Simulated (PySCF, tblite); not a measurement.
# C₃H₆N₂Se, a cluster of ions as drawn: infrared bands, interaction energy, NMR shifts, spin-spin couplings, core binding energies and electronic excitations

What infrared bands, interaction energy, NMR shifts, spin-spin couplings, core binding energies and electronic excitations should one expect for `C=C([Se-])C#N` with `[NH4+]`?

Computed with tblite 0.8.0 and PySCF 2.14.0; each step states its level. No surroundings beyond the atoms listed, unless a continuum is named. Atoms count from 0, parts from 1.

## (1) The system as given

12 atoms, charge 0, multiplicity 1; geometry: rigid parts in contact. Parts: 1 = atoms 0–6, `C=C([Se-])C#N`, charge -1; 2 = atoms 7–11, `[NH4+]`, charge 1.

## (2) Docking the parts with GFN2-xTB

What the job is given:

```
{"job": {"kind": "dock", "xc": "GFN2-xTB", "basis": "xTB"}, "charge": 0, "multiplicity": 1, "parts": [{"atoms": "0-6", "charge": -1, "multiplicity": 1}, {"atoms": "7-11", "charge": 1, "multiplicity": 1}]}
C      0.281034    -0.324259     0.992445
C     -0.333585    -0.108077    -0.177062
Se    -2.003653    -0.843921    -0.665979
C      0.253443     0.716297    -1.152845
N      0.728548     1.389390    -1.956411
H      1.237914     0.125245     1.216751
H     -0.163701    -0.954674     1.743101
N     -3.132304     1.696854    -2.755734
H     -2.487471     1.079468    -2.242734
H     -2.590959     2.348914    -3.340416
H     -3.747785     1.128904    -3.354673
H     -3.703169     2.230290    -2.085041
```

Level: GFN2-xTB search for minima from random contacts, gas phase.

On the command line:

```console
OMP_NUM_THREADS=1 python cluster_run.py task.json out
```

The driver reads the jobs from task.json and runs them one after another.

What it wrote:

```text
step      E/eV     max force
  0    -499.77046    1.498
  1    -499.82022    0.976
  2    -499.86286    0.981
  3    -499.97121    2.787
  4    -500.10324    1.407
  5    -500.15681    1.111
  6    -500.20946    0.839
  7    -500.28196    0.916
  8    -500.33979    0.930
  9    -500.41814    1.505
 10    -500.47393    1.833
 11    -500.53527    1.017
 12    -500.57993    0.687
 13    -500.61843    0.599
 14    -500.63904    0.322
 15    -500.64593    0.276
 16    -500.65449    0.236
 17    -500.65791    0.171
 18    -500.66007    0.149
 19    -500.66206    0.156
 20    -500.66507    0.215
 21    -500.66809    0.175
 22    -500.67033    0.131
 23    -500.67185    0.114
 24    -500.67319    0.111
 25    -500.67438    0.122
 26    -500.67530    0.086
 27    -500.67598    0.087
 28    -500.67683    0.117
 29    -500.67848    0.153
 30    -500.68146    0.183
 31    -500.68478    0.161
 32    -500.68670    0.120
 33    -500.68842    0.103
 34    -500.68967    0.121
 35    -500.69075    0.108
 36    -500.69198    0.117
 37    -500.69349    0.125
 38    -500.69561    0.153
 39    -500.69866    0.206
 40    -500.70183    0.229
 41    -500.69225    0.642
 42    -500.70427    0.155
 43    -500.70554    0.140
 44    -500.70961    0.189
 45    -500.71097    0.143
 46    -500.71410    0.181
 47    -500.71810    0.212
 48    -500.72403    0.181
 49    -500.73157    0.271
 50    -500.73644    0.289
 51    -500.73835    0.202
 52    -500.74113    0.148
 53    -500.74309    0.128
 54    -500.74682    0.146
 55    -500.74747    0.109
 56    -500.74853    0.095
 57    -500.74967    0.096
 58    -500.75138    0.150
 59    -500.75270    0.152
 60    -500.75353    0.124
 61    -500.75409    0.099
 62    -500.75467    0.075
 63    -500.75532    0.108
 64    -500.75595    0.120
 65    -500.75647    0.092
 66    -500.75682    0.035
 67    -500.75699    0.029
 68    -500.75706    0.027
 69    -500.75710    0.022
 70    -500.75715    0.016
 71    -500.75719    0.021
 72    -500.75722    0.021
 73    -500.75725    0.020
 74    -500.75732    0.024
 75    -500.75744    0.032
 76    -500.75763    0.045
 77    -500.75782    0.040
 78    -500.75793    0.023
 79    -500.75798    0.018
 80    -500.75802    0.018
 81    -500.75806    0.022
 82    -500.75811    0.021
 83    -500.75819    0.031
 84    -500.75833    0.045
 85    -500.75856    0.056
 86    -500.75891    0.060
 87    -500.75937    0.058
 88    -500.75976    0.045
 89    -500.75997    0.026
 90    -500.76007    0.023
 91    -500.76014    0.022
 92    -500.76023    0.025
 93    -500.76038    0.035
 94    -500.76063    0.040
 95    -500.76095    0.034
 96    -500.76123    0.030
 97    -500.76145    0.028
 98    -500.76158    0.044
 99    -500.76172    0.039
100    -500.76181    0.025
101    -500.76186    0.011

distinct minima (kcal/mol above the lowest): 0.00 1.39 2.74
binding energy -114.818 kcal/mol
```

Step by step:

```csv
step,energy from step 0 (eV),largest force (eV/Å)
0,0.0000,1.4984
4,-0.3328,1.4066
8,-0.5693,0.9301
12,-0.8095,0.6869
16,-0.8840,0.2362
20,-0.8946,0.2154
24,-0.9027,0.1118
28,-0.9064,0.1170
32,-0.9162,0.1209
36,-0.9215,0.1172
40,-0.9314,0.2294
44,-0.9391,0.1895
48,-0.9536,0.1806
52,-0.9707,0.1477
56,-0.9781,0.0955
60,-0.9831,0.1240
64,-0.9855,0.1200
68,-0.9866,0.0268
72,-0.9868,0.0212
76,-0.9872,0.0450
80,-0.9876,0.0179
84,-0.9879,0.0444
88,-0.9893,0.0448
92,-0.9898,0.0256
96,-0.9908,0.0297
100,-0.9914,0.0245
101,-0.9914,0.0110
```

Distances of close pairs at the start and the end, largest changes first:

```csv
bond,before (Å),after (Å),change (Å)
Se2–H8,2.534,1.479,-1.054
N7–H8,1.030,1.768,+0.738
C1–Se2,1.889,1.926,+0.037
N7–H11,1.030,1.013,-0.017
N7–H10,1.030,1.013,-0.017
N7–H9,1.030,1.015,-0.015
C0–C1,1.339,1.335,-0.004
C0–H5,1.081,1.077,-0.003
```

Bonds of the start that broke: N7–H8.

Bonds that formed: Se2–H8.

Contacts between the parts in the structure taken on (a selection, picked against the atoms' radii; other short pairs can be missing):

```csv
atoms,distance (Å),kind (by distance and angle),angle (°)
Se2···H8,1.48,bonding distance,–
H9···N4,2.36,hydrogen bond,136
```

Minima and a leading contact of each: 0.00 kcal/mol, Se2···H8 1.48 Å (bond); 1.39 kcal/mol, N4···H8 1.03 Å (bond); 2.74 kcal/mol, Se2···H11 1.46 Å (bond).

## (3) Harmonic vibrations: GFN2-xTB

What the job is given:

```
{"job": {"kind": "ir", "xc": "GFN2-xTB", "basis": "xTB"}, "charge": 0, "multiplicity": 1, "parts": [{"atoms": "0-6", "charge": -1, "multiplicity": 1}, {"atoms": "7-11", "charge": 1, "multiplicity": 1}]}
C      0.317549    -0.380603     0.741346
C     -0.525186     0.103861    -0.173570
Se    -2.357641    -0.472254    -0.312274
C     -0.147035     1.075097    -1.116975
N      0.112526     1.865178    -1.908609
H      1.338690    -0.041459     0.798062
H      0.001777    -1.126633     1.451551
N     -2.918780     1.573725    -2.764064
H     -2.680545     0.410970    -1.454350
H     -1.991833     1.932286    -2.969309
H     -3.315356     1.198438    -3.616938
H     -3.495853     2.345824    -2.453467
```

With the program's defaults for keys left out, this is: GFN2-xTB harmonic vibrations, gas phase.

What it wrote:

```text
mode    cm-1     km/mol
  1      31.9      9.22
  2      86.1      0.30
  3     112.9      7.70
  4     138.8      7.36
  5     198.8     34.86
  6     232.8      8.46
  7     258.0     26.31
  8     277.0      8.20
  9     347.8     57.43
 10     419.8      2.16
 11     504.1      0.11
 12     581.1     43.33
 13     583.1      3.03
 14     680.0      0.35
 15     863.4      2.34
 16     864.7     34.87
 17     900.2      4.22
 18    1120.6     26.58
 19    1152.7    130.95
 20    1378.3      5.13
 21    1544.5     33.32
 22    1548.7     34.75
 23    1607.6     81.61
 24    1682.5    759.85
 25    2354.0    184.51
 26    3094.0      0.70
 27    3126.4     14.65
 28    3410.3      9.39
 29    3458.0      7.58
 30    3476.5      1.06
```

The strongest bands and the atoms that carry them:

```csv
cm⁻¹,km/mol,atoms
348,57.4,"H9 52 %, H10 20 %, H11 12 %"
581,43.3,H8 75 %
1153,130.9,"H9 30 %, H11 26 %, H10 25 %, N7 17 %"
1608,81.6,"C1 50 %, C0 43 %"
1682,759.9,H8 96 %
2354,184.5,"C3 60 %, N4 39 %"
```

Strongest bands of the parts alone (cm⁻¹, km/mol): part 1: 1587 (116), 2340 (301), 3049 (71); part 2: 1340 (311), 1340 (311), 1340 (311). Tight-binding stretches of bonds to Ge, As and heavier atoms can be hundreds of cm⁻¹ off.

On forming the cluster at 298.15 K and 1 atm (harmonic, kcal/mol): zero-point energy -1.63, all enthalpy terms beyond the electronic energy -1.49, −TΔS +7.87.

## (4) Counterpoise and decomposition: PBE0-D3(BJ)/def2-SVPD

The job, as its differences from that of step 3:

```diff
@@ -1,2 +1,2 @@
-{"job": {"kind": "ir", "xc": "GFN2-xTB", "basis": "xTB"}, "charge": 0, "multiplicity": 1, "parts": [{"atoms": "0-6", "charge": -1, "multiplicity": 1}, {"atoms": "7-11", "charge": 1, "multiplicity": 1}]}
+{"job": {"kind": "inter", "xc": "PBE0", "basis": "def2-SVPD", "disp": "d3bj", "pairs": false}, "charge": 0, "multiplicity": 1, "parts": [{"atoms": "0-6", "charge": -1, "multiplicity": 1}, {"atoms": "7-11", "charge": 1, "multiplicity": 1}]}
 C      0.317549    -0.380603     0.741346
```

Level: PBE0-D3(BJ)/def2-SVPD interaction energy, counterpoise and uncorrected, gas phase.

What it wrote:

```text
part 1, own basis, geometry of the cluster
coarse grid: 32936 points
cycle   1  E = -2570.8889885554  dE = -3.576e-01  |g| = 4.351e-01  |ddm| = 4.516e+00
cycle   2  E = -2570.8083050214  dE =  8.068e-02  |g| = 7.606e-01  |ddm| = 2.782e+00
cycle   3  E = -2570.9468834420  dE = -1.386e-01  |g| = 1.668e-01  |ddm| = 1.706e+00
cycle   4  E = -2570.9538554520  dE = -6.972e-03  |g| = 5.365e-02  |ddm| = 3.168e-01
cycle   5  E = -2570.9544396004  dE = -5.841e-04  |g| = 1.098e-02  |ddm| = 8.985e-02
cycle   6  E = -2570.9544564811  dE = -1.688e-05  |g| = 5.796e-03  |ddm| = 3.966e-02
cycle   7  E = -2570.9544673901  dE = -1.091e-05  |g| = 9.224e-04  |ddm| = 1.168e-02
cycle   8  E = -2570.9544676257  dE = -2.357e-07  |g| = 3.818e-04  |ddm| = 3.178e-03
final grid: 68440 points
cycle   9  E = -2570.9544715451  dE =  6.224e-08  |g| = 6.460e-04  |ddm| = 4.446e-03
cycle  10  E = -2570.9544712716  dE =  2.735e-07  |g| = 1.187e-03  |ddm| = 3.494e-03
cycle  11  E = -2570.9544716622  dE = -3.906e-07  |g| = 9.223e-05  |ddm| = 2.038e-03
cycle  12  E = -2570.9544716643  dE = -2.089e-09  |g| = 3.115e-05  |ddm| = 1.927e-04
cycle  13  E = -2570.9544716645  dE = -1.983e-10  |g| = 4.502e-06  |ddm| = 3.805e-05
converged SCF energy = -2570.9544716645

part 2, own basis, geometry of the cluster
coarse grid: 3544 points
cycle   1  E = -56.6535402437  dE =  1.362e-01  |g| = 1.366e-01  |ddm| = 1.991e+00
cycle   2  E = -56.6576360109  dE = -4.096e-03  |g| = 1.528e-01  |ddm| = 4.151e-01
cycle   3  E = -56.6641623225  dE = -6.526e-03  |g| = 5.937e-02  |ddm| = 1.517e-01
cycle   4  E = -56.6649133684  dE = -7.510e-04  |g| = 8.150e-03  |ddm| = 3.924e-02
cycle   5  E = -56.6649444227  dE = -3.105e-05  |g| = 6.214e-04  |ddm| = 9.563e-03
cycle   6  E = -56.6649445040  dE = -8.131e-08  |g| = 2.309e-04  |ddm| = 6.631e-04
final grid: 32480 points
cycle   7  E = -56.6656944261  dE = -1.622e-06  |g| = 6.550e-03  |ddm| = 1.211e-02
cycle   8  E = -56.6656730889  dE =  2.134e-05  |g| = 1.132e-02  |ddm| = 1.172e-02
cycle   9  E = -56.6657042436  dE = -3.115e-05  |g| = 2.613e-04  |ddm| = 7.805e-03
cycle  10  E = -56.6657042721  dE = -2.852e-08  |g| = 4.348e-05  |ddm| = 3.104e-04
cycle  11  E = -56.6657042727  dE = -6.041e-10  |g| = 7.743e-06  |ddm| = 3.310e-05
converged SCF energy = -56.6657042727

part 1, own basis, relaxed alone
coarse grid: 32936 points
cycle   1  E = -2570.8925171076  dE = -3.383e-01  |g| = 4.286e-01  |ddm| = 4.540e+00
cycle   2  E = -2570.8202285923  dE =  7.229e-02  |g| = 7.375e-01  |ddm| = 2.590e+00
cycle   3  E = -2570.9481401950  dE = -1.279e-01  |g| = 1.684e-01  |ddm| = 1.593e+00
cycle   4  E = -2570.9552400690  dE = -7.100e-03  |g| = 5.245e-02  |ddm| = 3.066e-01
cycle   5  E = -2570.9557920963  dE = -5.520e-04  |g| = 1.006e-02  |ddm| = 8.529e-02
cycle   6  E = -2570.9558048689  dE = -1.277e-05  |g| = 5.354e-03  |ddm| = 3.695e-02
cycle   7  E = -2570.9558142635  dE = -9.395e-06  |g| = 1.030e-03  |ddm| = 1.080e-02
final grid: 68440 points
cycle   8  E = -2570.9558041485  dE =  6.254e-07  |g| = 1.774e-03  |ddm| = 7.865e-03
cycle   9  E = -2570.9558017643  dE =  2.384e-06  |g| = 3.293e-03  |ddm| = 7.946e-03
cycle  10  E = -2570.9558051175  dE = -3.353e-06  |g| = 2.245e-04  |ddm| = 4.996e-03
cycle  11  E = -2570.9558051290  dE = -1.156e-08  |g| = 5.157e-05  |ddm| = 4.183e-04
cycle  12  E = -2570.9558051296  dE = -5.889e-10  |g| = 1.021e-05  |ddm| = 7.384e-05
converged SCF energy = -2570.9558051296

part 2, own basis, relaxed alone
coarse grid: 3544 points
cycle   1  E = -56.7869095281  dE =  2.194e-01  |g| = 1.208e-01  |ddm| = 2.112e+00
cycle   2  E = -56.7920839753  dE = -5.174e-03  |g| = 5.455e-02  |ddm| = 2.139e-01
cycle   3  E = -56.7923758881  dE = -2.919e-04  |g| = 4.042e-02  |ddm| = 6.307e-02
cycle   4  E = -56.7926998263  dE = -3.239e-04  |g| = 3.254e-04  |ddm| = 2.474e-02
cycle   5  E = -56.7926998528  dE = -2.649e-08  |g| = 7.172e-06  |ddm| = 6.846e-04
final grid: 32480 points
cycle   6  E = -56.7922458900  dE = -8.665e-06  |g| = 6.188e-03  |ddm| = 1.698e-02
cycle   7  E = -56.7922430635  dE =  2.826e-06  |g| = 7.305e-03  |ddm| = 8.271e-03
cycle   8  E = -56.7922537394  dE = -1.068e-05  |g| = 4.529e-05  |ddm| = 4.582e-03
cycle   9  E = -56.7922537398  dE = -3.871e-10  |g| = 1.491e-06  |ddm| = 5.083e-05
converged SCF energy = -56.7922537398

cluster
final grid: 100920 points
cycle   1  E = -2627.8574789310  dE = -1.713e-01  |g| = 4.816e-01  |ddm| = 2.982e+00
cycle   2  E = -2627.8073149376  dE =  5.016e-02  |g| = 6.406e-01  |ddm| = 2.447e+00
cycle   3  E = -2627.9375928468  dE = -1.303e-01  |g| = 1.319e-01  |ddm| = 1.424e+00
cycle   4  E = -2627.9419161116  dE = -4.323e-03  |g| = 4.750e-02  |ddm| = 2.209e-01
cycle   5  E = -2627.9422831160  dE = -3.670e-04  |g| = 2.840e-02  |ddm| = 7.756e-02
cycle   6  E = -2627.9424458261  dE = -1.627e-04  |g| = 8.297e-03  |ddm| = 3.600e-02
cycle   7  E = -2627.9424616522  dE = -1.583e-05  |g| = 1.591e-03  |ddm| = 1.286e-02
cycle   8  E = -2627.9424622658  dE = -6.135e-07  |g| = 3.811e-04  |ddm| = 3.777e-03
cycle   9  E = -2627.9424622985  dE = -3.271e-08  |g| = 1.049e-04  |ddm| = 8.025e-04
cycle  10  E = -2627.9424623013  dE = -2.804e-09  |g| = 1.384e-05  |ddm| = 2.564e-04
cycle  11  E = -2627.9424623013  dE = -5.639e-11  |g| = 9.049e-06  |ddm| = 3.899e-05
converged SCF energy = -2627.9424623013

part 1 in the basis of the cluster
final grid: 100920 points
cycle   1  E = -2570.9556979241  dE = -1.228e-03  |g| = 2.684e-03  |ddm| = 1.342e+00
cycle   2  E = -2570.9557013585  dE = -3.434e-06  |g| = 1.203e-03  |ddm| = 7.274e-02
cycle   3  E = -2570.9557012822  dE =  7.630e-08  |g| = 1.368e-03  |ddm| = 6.975e-03
cycle   4  E = -2570.9557016852  dE = -4.030e-07  |g| = 4.494e-04  |ddm| = 2.296e-03
cycle   5  E = -2570.9557017274  dE = -4.227e-08  |g| = 9.552e-05  |ddm| = 9.947e-04
cycle   6  E = -2570.9557017298  dE = -2.380e-09  |g| = 2.212e-05  |ddm| = 2.930e-04
cycle   7  E = -2570.9557017299  dE = -1.164e-10  |g| = 7.734e-06  |ddm| = 6.686e-05
converged SCF energy = -2570.9557017299

part 2 in the basis of the cluster
final grid: 100920 points
cycle   1  E = -56.6663577134  dE = -6.802e-04  |g| = 1.839e-03  |ddm| = 1.016e+00
cycle   2  E = -56.6663590507  dE = -1.337e-06  |g| = 6.716e-04  |ddm| = 4.337e-02
cycle   3  E = -56.6663589300  dE =  1.206e-07  |g| = 9.852e-04  |ddm| = 2.348e-03
cycle   4  E = -56.6663591721  dE = -2.421e-07  |g| = 2.422e-05  |ddm| = 8.094e-04
cycle   5  E = -56.6663591723  dE = -1.595e-10  |g| = 2.208e-06  |ddm| = 3.274e-05
converged SCF energy = -56.6663591723

Interaction energy (kcal/mol)
  counterpoise     -202.850
  uncorrected      -204.051
  dispersion part    -1.795
  deformation        80.168
  binding          -122.682

Decomposition of the uncorrected value (kcal/mol)
  electrostatic    -127.637
  Pauli              86.207
  orbital          -160.825
  dispersion         -1.795

Charge of each part in the cluster: -0.549 0.549
```

Wall time 39 s (1 thread of Arm Neoverse V1, shared host); peak memory 0.59 GiB.

Contacts at this geometry (a selection, picked against the atoms' radii; other short pairs can be missing):

```csv
atoms,distance (Å),kind (by distance and angle),angle (°)
Se2···H8,1.48,bonding distance,–
H9···N4,2.36,hydrogen bond,136
```

The decomposition goes in steps from the parts' own densities: electrostatics between them unchanged, then the rise on making their orbitals orthogonal (called Pauli here; it holds the exchange-correlation between the parts too, so it can be small or negative at long range), then orbital relaxation, then the dispersion term. Charges of the parts share the cluster's density out in proportion to the parts' own densities.

The SCF energies in the log hold no dispersion term; the tabulated energies do.

The parts:

```csv
part,SMILES,deformation (kcal/mol),HOMO alone (eV),charge in the cluster (e)
1,C=C([Se-])C#N,0.85,-0.95,-0.549
2,[NH4+],79.32,-22.76,0.549
```

At this geometry H8 has moved to Se2 of another part (1.48 Å), so this energy is mostly that of cutting a chemical bond between strained fragments, not an intermolecular interaction.

[end of part 1 of 4]
